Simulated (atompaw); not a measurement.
**Pseudopotential generation for Te: PAW (atompaw), PBE**

Do these settings give a usable potential? It is generated, then checked for scattering, ghosts and hardness.

The numbers are computed with atompaw 4.2.0.5 (PBE, scalar-relativistic, spin-unpolarised reference atom).

### Step 1. The atom and the settings

The settings as typed:

| Item | Value |
| --- | --- |
| element | tellurium (Te, Z = 52) |
| type | PAW |
| frozen core | [Kr] 4d10 |
| valence charge | 6 |
| reference configuration | 5s2 5p4 |
| partial waves | 5s (bound): rc 2.50 bohr; 5s channel at -0.45 Ry: rc 1.40 bohr; 5p (bound): rc 2.50 bohr; 5p channel at -0.1 Ry: rc 2.50 bohr; 5d channel at 0.1 Ry: rc 2.50 bohr; 5d channel at 1.45 Ry: rc 1.85 bohr |
| local potential | bessel scheme, radius 1.65 bohr |
| core correction | smooth core density matched at 2.20 bohr |
| augmentation charge | sinc compensation charge, radius 2.45 bohr; PAW radius 2.50 bohr; waves and projectors: custom polynom2 7 10 vanderbiltortho |

An earlier all-electron run gives the scale for the radii.

All-electron outer shells of the reference configuration (PBE, scalar-relativistic, ld1.x):

| shell | level (eV) | outermost node (bohr) | outermost maximum (bohr) |
| --- | --- | --- | --- |
| 4p | -114.41 | 0.38 | 0.74 |
| 4d | -41.65 | 0.36 | 0.81 |
| 5s | -15.11 | 0.91 | 1.80 |
| 5p | -5.95 | 1.00 | 2.17 |

### Step 2. Generating the potential

Contents of Te.input:

```
Te 52
GGA-PBE scalarrelativistic loggrid 1500 logderivrange -3 5 201
5 5 4 0 0 0
5 1 4
0 0 0
c
c
c
c
v
c
c
c
v
c
c
2
2.50 2.45 1.65 2.20
y
-0.45
n
y
-0.1
n
y
0.1
y
1.45
n
custom polynom2 7 10 vanderbiltortho sinc
bessel
2.50
1.40
2.50
2.50
2.50
1.85
PWSCFOUT
UPFDX 0.0125d0 UPFXMIN -7.d0 UPFZMESH 52.d0
END
```

Started as:

```sh
$ atompaw < Te.input > Te.log
```

The output, the file Te (summary file):

```text
 Completed calculations for Te (AE)

 Exchange-correlation type: GGA, Perdew-Burke-Ernzerhof

 Radial integration grid is logarithmic 
 r0 =   1.6774151E-04 h =   8.7225585E-03   n =      1500 rmax =   8.0000000E+01

 Scalar relativistic calculation

 AEatom converged in  34 iterations
   nz     =  52.00
   delta  =       2.781728838986E-15

 All Electron Orbital energies:         
  n  l      occupancy      energy
  1  0      2.0000000E+00 -2.3247109E+03
  2  0      2.0000000E+00 -3.5649339E+02
  3  0      2.0000000E+00 -7.0943618E+01
  4  0      2.0000000E+00 -1.2082281E+01
  5  0      2.0000000E+00 -1.1104622E+00
  2  1      6.0000000E+00 -3.2001236E+02
  3  1      6.0000000E+00 -5.9086363E+01
  4  1      6.0000000E+00 -8.4089131E+00
  5  1      4.0000000E+00 -4.3755969E-01
  3  2      1.0000000E+01 -4.1163048E+01
  4  2      1.0000000E+01 -3.0614359E+00

 Total energy
   Total                    :   -13588.96329560059894

 ---
 Completed calculations for Te (SC)

 Exchange-correlation type: GGA, Perdew-Burke-Ernzerhof

 Radial integration grid is logarithmic 
 r0 =   1.6774151E-04 h =   8.7225585E-03   n =      1500 rmax =   8.0000000E+01

 Scalar relativistic calculation

 SCatom converged in   4 iterations
   nz     =  52.00
   delta  =       1.155502643477E-16

 Valence Electron Orbital energies:         
  n  l      occupancy      energy
   5  0      2.0000000E+00 -1.1104622E+00
   5  1      4.0000000E+00 -4.3755969E-01

 Total energy
   Total                    :   -13588.96329560156482
   Valence                  :     -362.37108569393689

 PAW parameters: 
       lmax =            2
         rc =    2.5070483795999370     
        irc =         1103
   rc_shape =    2.4636890055268146     
    rc_vloc =    1.6638130102330786     
    rc_core =    2.2188335014053435     
   Vloc: truncated form - Vps(r)=A.sin(qr)/r for r<rc
   Projector type: improved polynomial pseudization + Vanderbilt ortho.
   Sinc^2 compensation charge shape zeroed at   2.4637E+00

 Number of basis functions     6
 No.   n  nodes  l      Energy         Cp coeff         Occ
  1    5    4    0   -0.1110462E+01 -0.6063081E-01  0.2000000E+01
  2  999    5    0   -0.4500000E+00 -0.2278592E+00  0.0000000E+00
  3    5    3    1   -0.4375597E+00  0.3737971E+03  0.4000000E+01
  4  999    4    1   -0.1000000E+00  0.1083430E+03  0.0000000E+00
  5  999    2    2    0.1000000E+00 -0.6122837E+03  0.0000000E+00
  6  999    3    2    0.1450000E+01 -0.2636685E+03  0.0000000E+00

 Eigenvalues of overlap operator (in the basis of projectors):
    1        3.98706777E-02
    2        3.53263500E-01
    3        6.01234824E-01
    4        2.59455291E+00
    5        9.96292489E+03
    6        1.41571627E+08

 Orbital leakage outside PAW augmentation regions
   orb  is_core?  %out_of_sphere
   1 0    T           0.00
   2 0    T           0.00
   3 0    T           0.00
   4 0    T           0.00
   5 0    F          24.90
   2 1    T           0.00
   3 1    T           0.00
   4 1    T           0.01
   5 1    F          50.07
   3 2    T           0.00
   4 2    T           0.34

 Summary of PAW energies
   Total valence energy     :   -362.37113631617291
   Smooth energy            :      5.74554083554479
   One center               :   -368.11667715171768
   Smooth kinetic           :      4.01465020431083
   Vloc energy              :     -0.75585010230838
   Smooth exch-corr         :     -4.66962225206221
   One-center xc            :   -346.36225358705082
```

Run time: 3 s. Hardware: 1 thread of Intel Xeon 6975P-C, shared host.

Partial waves on a coarse radial grid (AE all-electron, PS pseudo):

| r (bohr) | 5s AE | 5s PS |
| --- | --- | --- |
| 0.096 | -0.1561 | 0.0479 |
| 0.192 | 0.2038 | 0.0958 |
| 0.288 | 0.2117 | 0.1439 |
| 0.385 | -0.0501 | 0.1926 |
| 0.481 | -0.2894 | 0.2411 |
| 0.577 | -0.3958 | 0.2896 |
| 0.673 | -0.3701 | 0.3382 |
| 0.769 | -0.2533 | 0.3867 |
| 0.865 | -0.0898 | 0.4347 |
| 0.962 | 0.0889 | 0.4823 |
| 1.058 | 0.2574 | 0.5282 |
| 1.154 | 0.4058 | 0.5723 |
| 1.250 | 0.5290 | 0.6138 |
| 1.346 | 0.6261 | 0.6520 |
| 1.442 | 0.6986 | 0.6860 |
| 1.538 | 0.7490 | 0.7150 |
| 1.635 | 0.7806 | 0.7383 |
| 1.731 | 0.7956 | 0.7544 |
| 1.827 | 0.7976 | 0.7629 |
| 1.923 | 0.7888 | 0.7633 |
| 2.019 | 0.7717 | 0.7554 |
| 2.115 | 0.7481 | 0.7394 |
| 2.212 | 0.7194 | 0.7159 |
| 2.308 | 0.6876 | 0.6867 |
| 2.404 | 0.6535 | 0.6535 |
| 2.500 | 0.6182 | 0.6182 |

### Step 3. Does it scatter like the atom?

Taken from the files of the generation run. The phase is arctan(r·u′/u) with u = r·R, unwrapped, with energies in Ry. A pole is an energy at which the radial function vanishes at the test radius. The pseudo phase is shifted by a multiple of π to meet the all-electron one at the reference energy. Levels narrower than the energy grid can be missing from the poles. The last column is the largest difference on the grid between −1 and +1 Ry.

| channel | radius (bohr) | reference (Ry) | poles AE | poles PS | window around the reference with phases within 0.05 rad (Ry) | largest difference near zero (rad) |
| --- | --- | --- | --- | --- | --- | --- |
| s | 2.51 | -1.11 | 0.08 | -1.50, 0.08 | -1.4 to 3.1 | 0.001 |
| p | 2.51 | -0.44 | 1.45 | 1.45 | below 3.8 | 0.000 |
| d | 2.51 | 0.10 | 3.84 | -1.67, 3.94 | above -1.5 | 0.003 |

Phases (rad) along the scan:

| E (Ry) | d AE | d PS | p AE | p PS |
| --- | --- | --- | --- | --- |
| -3.00 | 1.521 | 4.479 | 1.285 | 1.285 |
| -2.52 | 1.356 | 4.456 | 1.242 | 1.242 |
| -2.04 | 1.319 | 4.415 | 1.175 | 1.175 |
| -1.56 | 1.281 | 1.334 | 1.051 | 1.051 |
| -1.08 | 1.233 | 1.239 | 0.762 | 0.762 |
| -0.60 | 1.161 | 1.163 | -0.092 | -0.092 |
| -0.12 | 1.040 | 1.040 | -1.016 | -1.016 |
| 0.36 | 0.792 | 0.792 | -1.338 | -1.338 |
| 0.84 | 0.186 | 0.186 | -1.475 | -1.475 |
| 1.32 | -0.705 | -0.705 | -1.554 | -1.554 |
| 1.80 | -1.152 | -1.152 | -1.610 | -1.611 |
| 2.28 | -1.344 | -1.343 | -1.657 | -1.659 |
| 2.76 | -1.446 | -1.444 | -1.702 | -1.708 |
| 3.24 | -1.512 | -1.508 | -1.752 | -1.767 |
| 3.72 | -1.560 | -1.553 | -1.817 | -1.855 |
| 4.20 | -1.600 | -1.589 | -1.914 | -2.034 |
| 4.68 | -1.636 | -1.620 | -2.091 | -2.669 |

### Step 4. Plane-wave convergence, by spherical Bessel functions

A separate test, outside the generator: the pseudo-atom's Hamiltonian at the reference potential is diagonalised in spherical Bessel functions j_l(qr) that vanish at 20 bohr, with q² up to the cutoff.

All-electron valence levels (Ry): 5s -1.1105, 5p -0.4376. The lowest levels of each channel (Ry) by cutoff; the last column sums, over occupied levels, occupation times the distance from the level at 400 Ry. A positive value at high cutoff is not a bound level.

| cutoff (Ry) | s #1 | s #2 | p #1 | d #1 | f #1 | Σ f·Δε (mRy) |
| --- | --- | --- | --- | --- | --- | --- |
| 8 | -1.1070 | -0.0377 | -0.4223 | -1.4187 | 0.1126 | 67.8 |
| 10 | -1.1093 | -0.0378 | -0.4309 | -1.5102 | 0.1126 | 28.8 |
| 15 | -1.1104 | -0.0378 | -0.4360 | -1.6208 | 0.1126 | 6.6 |
| 18 | -1.1104 | -0.0406 | -0.4361 | -1.6640 | 0.1126 | 6.0 |
| 25 | -1.2421 | -1.1100 | -0.4372 | -1.6863 | 0.1126 | 2.2 |
| 30 | -1.2653 | -1.1102 | -0.4373 | -1.6886 | 0.1126 | 1.7 |
| 35 | -1.3589 | -1.1104 | -0.4374 | -1.6887 | 0.1126 | 0.9 |
| 40 | -1.3959 | -1.1104 | -0.4375 | -1.6893 | 0.1126 | 0.5 |
| 45 | -1.3966 | -1.1104 | -0.4375 | -1.6895 | 0.1126 | 0.4 |
| 400 | -1.4887 | -1.1105 | -0.4376 | -1.6905 | 0.1126 | 0.0 |

The sum stays within 10 mRy from 15 Ry and within 1 mRy from 35 Ry. The sum leaves out empty levels, which can need more. Ghost test: ghost states, bound below the all-electron valence or empty levels of the same l: d at -23.0 eV, s at -20.3 eV.

### Step 5. What came out

| quantity | value |
| --- | --- |
| cutoffs for 10 and 1 mRy, occupied levels | 15 Ry and 35 Ry |
| bound ghosts | d at -23.00 eV, s at -20.25 eV |
| largest phase difference near zero energy, channels read | 0.003 rad |
| lowest eigenvalue of the overlap (Bessel basis) | 0.007 (s) |
| share of valence orbitals outside the PAW sphere | 5s 25 %, 5p 50 % |
| UPF file | written |

In words: It has a bound ghost (d, s), a state that the atom doesn't have, and that rules the file out. The overlap operator is nearly singular (0.007). The potential is soft on the atom at that tolerance: the looser tolerance needs 15 Ry. The slowest occupied level is 5p: taken alone it needs 21 Ry to come within 1 mRy, against 12 Ry for 5s. Near zero energy the phases of the channels with partial waves agree within 0.003 rad. The pseudo curves have poles with no partner nearby in the atom's: s at -1.50 Ry, d at -1.67 Ry. These are tests on the free atom; a crystal test is still owed.
